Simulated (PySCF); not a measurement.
# C₃H₁₀SSi: core binding energies at several levels of theory, part 3 of 4

PySCF 2.14.0. Atoms count from 0.

## Step 7: X-ray photoelectron lines: HF, X2C

The job: settings as JSON, then the geometry in Å.

```
{"job": {"kind": "xps", "xc": "HF"}, "charge": 0, "multiplicity": 1}
Si    -2.239338     0.712279     0.681102
C     -0.688416     0.455787    -0.363328
C      0.466829    -0.200550     0.390455
C      1.699149    -0.399295    -0.478819
S      3.077394    -1.242222     0.354684
H     -1.930778     1.571517     1.866918
H     -2.758018    -0.600483     1.176057
H     -3.307659     1.378225    -0.126282
H     -0.380472     1.438973    -0.761596
H     -0.967939    -0.151940    -1.242118
H      0.741296     0.414814     1.265658
H      0.160153    -1.179086     0.796257
H      2.047933     0.557895    -0.897807
H      1.461243    -1.049374    -1.336411
H      3.292396    -0.294820     1.293327
```

Method: delta-SCF UKS HF, pcX-2 on the ionised atom, pcseg-1 elsewhere, spin-free X2C.

Output:

```text
ground state, core basis on atom 0 (Si), 170 functions
  cycle   1  E = -807.38186453  |g| = 4.12e-01
  cycle   2  E = -807.44498627  |g| = 1.73e-01
  cycle   3  E = -807.45343026  |g| = 5.70e-02
  cycle   4  E = -807.45481999  |g| = 9.32e-03
  cycle   5  E = -807.45486109  |g| = 2.64e-03
  cycle   6  E = -807.45486578  |g| = 7.43e-04
  cycle   7  E = -807.45486622  |g| = 2.15e-04
  E(ground) = -807.45486622 Eh
hole in Si 1s of atom 0
  cycle   1  E = -738.51767178  |g| = 4.32e+00
  cycle   2  E = -739.47179268  |g| = 1.00e+00
  cycle   3  E = -739.56623982  |g| = 7.91e-02
  cycle   4  E = -739.56794372  |g| = 1.79e-02
  cycle   5  E = -739.56813246  |g| = 6.49e-03
  cycle   6  E = -739.56817911  |g| = 2.90e-03
  cycle   7  E = -739.56819577  |g| = 1.57e-03
  cycle   8  E = -739.56820319  |g| = 6.95e-04
  cycle   9  E = -739.56820471  |g| = 2.54e-04
  E(ion) = -739.56820471 Eh   <S^2> = 0.7550   hole on atom = 1.000   binding energy = 1847.290 eV
hole in Si 2p of atom 0
  cycle   1  E = -803.22921509  |g| = 1.20e+00
  cycle   2  E = -803.52131308  |g| = 3.89e-01
  cycle   3  E = -803.54742247  |g| = 3.05e-02
  cycle   4  E = -803.54801289  |g| = 1.29e-02
  cycle   5  E = -803.54817121  |g| = 6.58e-03
  cycle   6  E = -803.54824531  |g| = 3.30e-03
  cycle   7  E = -803.54827190  |g| = 1.52e-03
  cycle   8  E = -803.54827895  |g| = 5.24e-04
  cycle   9  E = -803.54827965  |g| = 1.55e-04
  E(ion) = -803.54827965 Eh   <S^2> = 0.7611   hole on atom = 1.002   binding energy = 106.304 eV
  2p3/2 = 106.112 eV   2p1/2 = 106.706 eV
ground state, core basis on atom 1 (C), 159 functions
  cycle   1  E = -807.38956696  |g| = 2.85e-02
  cycle   2  E = -807.38968565  |g| = 4.85e-03
  cycle   3  E = -807.38969320  |g| = 2.00e-03
  cycle   4  E = -807.38969449  |g| = 4.38e-04
  E(ground) = -807.38969449 Eh
hole in C 1s of atom 1
  cycle   1  E = -796.15940197  |g| = 1.50e+00
  cycle   2  E = -796.50331784  |g| = 8.08e-01
  cycle   3  E = -796.72281984  |g| = 1.09e-01
  cycle   4  E = -796.72795069  |g| = 2.14e-02
  cycle   5  E = -796.72852877  |g| = 1.36e-02
  cycle   6  E = -796.72886751  |g| = 7.43e-03
  cycle   7  E = -796.72899988  |g| = 2.33e-03
  cycle   8  E = -796.72901173  |g| = 6.79e-04
  cycle   9  E = -796.72901247  |g| = 2.73e-04
  E(ion) = -796.72901247 Eh   <S^2> = 0.7863   hole on atom = 1.000   binding energy = 290.092 eV
ground state, core basis on atom 2 (C), 159 functions
  cycle   1  E = -807.38956576  |g| = 2.74e-02
  cycle   2  E = -807.38965281  |g| = 5.50e-03
  cycle   3  E = -807.38965962  |g| = 2.30e-03
  cycle   4  E = -807.38966105  |g| = 3.25e-04
  E(ground) = -807.38966105 Eh
hole in C 1s of atom 2
  cycle   1  E = -796.14241267  |g| = 1.50e+00
  cycle   2  E = -796.47837089  |g| = 8.09e-01
  cycle   3  E = -796.69866055  |g| = 1.14e-01
  cycle   4  E = -796.70444287  |g| = 2.25e-02
  cycle   5  E = -796.70507883  |g| = 1.42e-02
  cycle   6  E = -796.70548915  |g| = 7.50e-03
  cycle   7  E = -796.70563089  |g| = 2.46e-03
  cycle   8  E = -796.70564350  |g| = 7.65e-04
  cycle   9  E = -796.70564453  |g| = 3.12e-04
  E(ion) = -796.70564453 Eh   <S^2> = 0.7888   hole on atom = 1.000   binding energy = 290.727 eV
ground state, core basis on atom 3 (C), 159 functions
  cycle   1  E = -807.38996777  |g| = 2.79e-02
  cycle   2  E = -807.39006348  |g| = 6.00e-03
  cycle   3  E = -807.39007162  |g| = 2.49e-03
  cycle   4  E = -807.39007333  |g| = 3.36e-04
  E(ground) = -807.39007333 Eh
hole in C 1s of atom 3
  cycle   1  E = -796.11857468  |g| = 1.50e+00
  cycle   2  E = -796.41659609  |g| = 8.79e-01
  cycle   3  E = -796.68114659  |g| = 1.27e-01
  cycle   4  E = -796.68874056  |g| = 2.54e-02
  cycle   5  E = -796.68955840  |g| = 1.60e-02
  cycle   6  E = -796.69013230  |g| = 9.42e-03
  cycle   7  E = -796.69040919  |g| = 3.94e-03
  cycle   8  E = -796.69046250  |g| = 1.55e-03
  cycle   9  E = -796.69046988  |g| = 8.28e-04
  cycle  10  E = -796.69047224  |g| = 4.12e-04
  E(ion) = -796.69047224 Eh   <S^2> = 0.8044   hole on atom = 1.000   binding energy = 291.151 eV
ground state, core basis on atom 4 (S), 170 functions
  cycle   1  E = -807.52335669  |g| = 1.00e-01
  cycle   2  E = -807.52358329  |g| = 1.12e-02
  cycle   3  E = -807.52359997  |g| = 4.01e-03
  cycle   4  E = -807.52360386  |g| = 1.09e-03
  cycle   5  E = -807.52360439  |g| = 3.40e-04
  E(ground) = -807.52360439 Eh
hole in S 1s of atom 4
  cycle   1  E = -715.28386926  |g| = 5.05e+00
  cycle   2  E = -716.32062114  |g| = 1.12e+00
  cycle   3  E = -716.44918578  |g| = 1.23e-01
  cycle   4  E = -716.45343687  |g| = 2.75e-02
  cycle   5  E = -716.45380248  |g| = 6.72e-03
  cycle   6  E = -716.45384904  |g| = 2.99e-03
  cycle   7  E = -716.45386390  |g| = 1.45e-03
  cycle   8  E = -716.45386916  |g| = 7.21e-04
  cycle   9  E = -716.45387068  |g| = 3.02e-04
  E(ion) = -716.45387068 Eh   <S^2> = 0.7542   hole on atom = 1.000   binding energy = 2478.134 eV
hole in S 2p of atom 4
  cycle   1  E = -800.89037383  |g| = 1.48e+00
  cycle   2  E = -801.25204669  |g| = 5.24e-01
  cycle   3  E = -801.30351001  |g| = 3.74e-02
  cycle   4  E = -801.30449674  |g| = 1.80e-02
  cycle   5  E = -801.30477730  |g| = 8.55e-03
  cycle   6  E = -801.30492157  |g| = 4.48e-03
  cycle   7  E = -801.30497280  |g| = 2.12e-03
  cycle   8  E = -801.30498615  |g| = 7.52e-04
  cycle   9  E = -801.30498758  |g| = 2.28e-04
  E(ion) = -801.30498758 Eh   <S^2> = 0.7664   hole on atom = 1.001   binding energy = 169.217 eV
  2p3/2 = 168.799 eV   2p1/2 = 169.984 eV
```

Run time: 42 s. Hardware: 1 thread of Arm Neoverse V1, shared host; peak memory 0.62 GiB.

The holes in one table. −ε is the ground-state orbital energy:

```tsv
hole	stands for	environment	ΔSCF (eV; 2p as the shell's mean)	−ε (eV)	⟨S²⟩
Si1s on Si0	Si0	silicon bonded to C, 3 H	1847.29	1875.9	0.755
Si2p on Si0	Si0	silicon bonded to C, 3 H	106.31	115.0	0.761
C1s on C1	C1	sp3 CH2 bonded to Si	290.09	305.6	0.786
C1s on C2	C2	sp3 CH2	290.73	306.1	0.789
C1s on C3	C3	sp3 CH2 bonded to S	291.15	306.7	0.804
S1s on S4	S4	thiol sulfur	2478.13	2510.0	0.754
S2p on S4	S4	thiol sulfur	169.19	180.5	0.766
```

With the spin-orbit splitting: Si0 2p3/2 106.11, 2p1/2 106.71 eV; S4 2p3/2 168.80, 2p1/2 169.98 eV. The table gives each 2p level as the mean over the whole 2p shell (two parts 2p3/2, one part 2p1/2), which differs a little from the single hole in the log.

## Step 8: X-ray photoelectron lines: SCAN, X2C

Settings changed since step 7:

```diff
@@ -1,2 +1,2 @@
-{"job": {"kind": "xps", "xc": "HF"}, "charge": 0, "multiplicity": 1}
+{"job": {"kind": "xps", "basis": "pcX-1"}, "charge": 0, "multiplicity": 1}
 Si    -2.239338     0.712279     0.681102
```

With the program's defaults for keys left out, this is: delta-SCF UKS SCAN, pcX-1 on the ionised atom, pcseg-1 elsewhere, spin-free X2C.

Output:

```text
ground state, core basis on atom 0 (Si), 150 functions
  cycle   1  E = -809.51873035  |g| = 4.30e-01
  cycle   2  E = -809.47035321  |g| = 5.92e-01
  cycle   3  E = -809.57220523  |g| = 6.86e-02
  cycle   4  E = -809.57349826  |g| = 3.02e-02
  cycle   5  E = -809.57376015  |g| = 8.08e-03
  cycle   6  E = -809.57377665  |g| = 2.67e-03
  cycle   7  E = -809.57377830  |g| = 6.48e-04
  cycle   8  E = -809.57377863  |g| = 1.86e-04
  E(ground) = -809.58501728 Eh
hole in Si 1s of atom 0
  cycle   1  E = -740.65139394  |g| = 4.35e+00
  cycle   2  E = -739.15330135  |g| = 2.38e+00
  cycle   3  E = -733.21266924  |g| = 2.37e+00
  cycle   4  E = -741.61290220  |g| = 4.15e-01
  cycle   5  E = -741.64790655  |g| = 3.24e-01
  cycle   6  E = -741.70702412  |g| = 4.96e-02
  cycle   7  E = -741.70831492  |g| = 1.79e-02
  cycle   8  E = -741.70849884  |g| = 7.32e-03
  cycle   9  E = -741.70852707  |g| = 2.44e-03
  cycle  10  E = -741.70853074  |g| = 5.05e-04
  cycle  11  E = -741.70853049  |g| = 1.61e-04
  E(ion) = -741.72846059 Eh   <S^2> = 0.7522   hole on atom = 1.000   binding energy = 1846.471 eV
hole in Si 2p of atom 0
  cycle   1  E = -805.30703726  |g| = 1.23e+00
  cycle   2  E = -803.64334130  |g| = 1.49e+00
  cycle   3  E = -805.26942046  |g| = 6.86e-01
  cycle   4  E = -805.60435406  |g| = 1.56e-01
  cycle   5  E = -805.62001378  |g| = 1.17e-01
  cycle   6  E = -805.62778300  |g| = 2.73e-02
  cycle   7  E = -805.62813194  |g| = 1.13e-02
  cycle   8  E = -805.62820621  |g| = 3.73e-03
  cycle   9  E = -805.62821406  |g| = 1.36e-03
  cycle  10  E = -805.62821658  |g| = 3.98e-04
  E(ion) = -805.65150108 Eh   <S^2> = 0.7520   hole on atom = 1.002   binding energy = 107.036 eV
  2p3/2 = 106.825 eV   2p1/2 = 107.445 eV
ground state, core basis on atom 1 (C), 138 functions
  cycle   1  E = -809.47579286  |g| = 4.56e-02
  cycle   2  E = -809.47563764  |g| = 5.07e-02
  cycle   3  E = -809.47632375  |g| = 9.30e-03
  cycle   4  E = -809.47634776  |g| = 2.81e-03
  cycle   5  E = -809.47635098  |g| = 8.23e-04
  cycle   6  E = -809.47634890  |g| = 1.78e-04
  E(ground) = -809.52926706 Eh
hole in C 1s of atom 1
  cycle   1  E = -798.23050524  |g| = 1.51e+00
  cycle   2  E = -796.32552985  |g| = 2.30e+00
  cycle   3  E = -798.66323062  |g| = 4.75e-01
  cycle   4  E = -798.76658478  |g| = 2.53e-01
  cycle   5  E = -798.80223951  |g| = 8.97e-02
  cycle   6  E = -798.80587116  |g| = 2.82e-02
  cycle   7  E = -798.80630782  |g| = 7.03e-03
  cycle   8  E = -798.80633895  |g| = 2.91e-03
  cycle   9  E = -798.80634702  |g| = 1.23e-03
  cycle  10  E = -798.80634804  |g| = 5.10e-04
  cycle  11  E = -798.80634706  |g| = 2.14e-04
  E(ion) = -798.85836403 Eh   <S^2> = 0.7686   hole on atom = 1.000   binding energy = 290.370 eV
ground state, core basis on atom 2 (C), 138 functions
  cycle   1  E = -809.47670172  |g| = 4.34e-02
  cycle   2  E = -809.47633254  |g| = 5.58e-02
  cycle   3  E = -809.47711771  |g| = 3.56e-03
  cycle   4  E = -809.47712083  |g| = 2.41e-03
  cycle   5  E = -809.47712119  |g| = 4.75e-04
  E(ground) = -809.52978500 Eh
hole in C 1s of atom 2
  cycle   1  E = -798.21957400  |g| = 1.51e+00
  cycle   2  E = -797.26504165  |g| = 1.97e+00
  cycle   3  E = -798.71167275  |g| = 3.95e-01
  cycle   4  E = -798.76232040  |g| = 2.09e-01
  cycle   5  E = -798.78609068  |g| = 6.33e-02
  cycle   6  E = -798.78794631  |g| = 1.24e-02
  cycle   7  E = -798.78803947  |g| = 4.24e-03
  cycle   8  E = -798.78805558  |g| = 1.85e-03
  cycle   9  E = -798.78805949  |g| = 9.20e-04
  cycle  10  E = -798.78805937  |g| = 4.46e-04
  E(ion) = -798.84022474 Eh   <S^2> = 0.7696   hole on atom = 1.000   binding energy = 290.878 eV
ground state, core basis on atom 3 (C), 138 functions
  cycle   1  E = -809.47617883  |g| = 4.37e-02
  cycle   2  E = -809.47582559  |g| = 5.63e-02
  cycle   3  E = -809.47658597  |g| = 5.31e-03
  cycle   4  E = -809.47658996  |g| = 3.73e-03
  cycle   5  E = -809.47659563  |g| = 7.47e-04
  cycle   6  E = -809.47659670  |g| = 1.22e-04
  E(ground) = -809.52897880 Eh
hole in C 1s of atom 3
  cycle   1  E = -798.19522490  |g| = 1.51e+00
  cycle   2  E = -797.16782191  |g| = 2.01e+00
  cycle   3  E = -798.68676713  |g| = 4.17e-01
  cycle   4  E = -798.75639708  |g| = 1.47e-01
  cycle   5  E = -798.76853589  |g| = 4.09e-02
  cycle   6  E = -798.76939096  |g| = 1.02e-02
  cycle   7  E = -798.76945146  |g| = 3.52e-03
  cycle   8  E = -798.76946575  |g| = 1.48e-03
  cycle   9  E = -798.76946849  |g| = 8.70e-04
  cycle  10  E = -798.76947048  |g| = 3.86e-04
  E(ion) = -798.82266699 Eh   <S^2> = 0.7742   hole on atom = 1.000   binding energy = 291.334 eV
ground state, core basis on atom 4 (S), 150 functions
  cycle   1  E = -809.62160748  |g| = 2.65e-01
  cycle   2  E = -809.62110863  |g| = 6.45e-02
  cycle   3  E = -809.62007300  |g| = 8.86e-02
  cycle   4  E = -809.62219748  |g| = 5.46e-03
  cycle   5  E = -809.62220329  |g| = 2.69e-03
  cycle   6  E = -809.62220520  |g| = 2.60e-04
  E(ground) = -809.65903270 Eh
hole in S 1s of atom 4
  cycle   1  E = -717.39365884  |g| = 5.07e+00
  cycle   2  E = -715.47209309  |g| = 2.57e+00
  cycle   3  E = -701.68673085  |g| = 2.99e+00
  cycle   4  E = -718.54434590  |g| = 2.65e-01
  cycle   5  E = -718.56010833  |g| = 2.30e-01
  cycle   6  E = -718.59190148  |g| = 6.25e-02
  cycle   7  E = -718.59370830  |g| = 2.51e-02
  cycle   8  E = -718.59404326  |g| = 5.95e-03
  cycle   9  E = -718.59405949  |g| = 2.06e-03
  cycle  10  E = -718.59406187  |g| = 5.58e-04
  cycle  11  E = -718.59406186  |g| = 1.76e-04
  E(ion) = -718.62392404 Eh   <S^2> = 0.7514   hole on atom = 1.000   binding energy = 2477.191 eV
hole in S 2p of atom 4
  cycle   1  E = -802.95164983  |g| = 1.51e+00
  cycle   2  E = -801.02193546  |g| = 1.70e+00
  cycle   3  E = -803.07307226  |g| = 6.16e-01
  cycle   4  E = -803.36358329  |g| = 1.30e-01
  cycle   5  E = -803.37148227  |g| = 1.18e-01
  cycle   6  E = -803.37871854  |g| = 2.53e-02
  cycle   7  E = -803.37906082  |g| = 5.46e-03
  cycle   8  E = -803.37907576  |g| = 3.27e-03
  cycle   9  E = -803.37908220  |g| = 9.86e-04
  cycle  10  E = -803.37908326  |g| = 3.50e-04
  E(ion) = -803.42403300 Eh   <S^2> = 0.7527   hole on atom = 1.001   binding energy = 169.663 eV
  2p3/2 = 169.491 eV   2p1/2 = 170.752 eV
```

Run time: 49 s. Hardware: 1 thread of Arm Neoverse V1, shared host; peak memory 0.52 GiB.

Binding energies by hole, beside the orbital energy of the ground state; the difference holds orbital relaxation and, for a density functional, its self-interaction error:

```tsv
hole	stands for	environment	ΔSCF (eV; 2p as the shell's mean)	−ε (eV)	⟨S²⟩
Si1s on Si0	Si0	silicon bonded to C, 3 H	1846.47	1793.3	0.752
Si2p on Si0	Si0	silicon bonded to C, 3 H	107.03	96.2	0.752
C1s on C1	C1	sp3 CH2 bonded to Si	290.37	273.6	0.769
C1s on C2	C2	sp3 CH2	290.88	274.0	0.770
C1s on C3	C3	sp3 CH2 bonded to S	291.33	274.6	0.774
S1s on S4	S4	thiol sulfur	2477.19	2414.7	0.751
S2p on S4	S4	thiol sulfur	169.91	157.9	0.753
```

With the spin-orbit splitting: Si0 2p3/2 106.83, 2p1/2 107.45 eV; S4 2p3/2 169.49, 2p1/2 170.75 eV. The table gives each 2p level as the mean over the whole 2p shell (two parts 2p3/2, one part 2p1/2), which differs a little from the single hole in the log.

(Continued in part 4 of 4.)
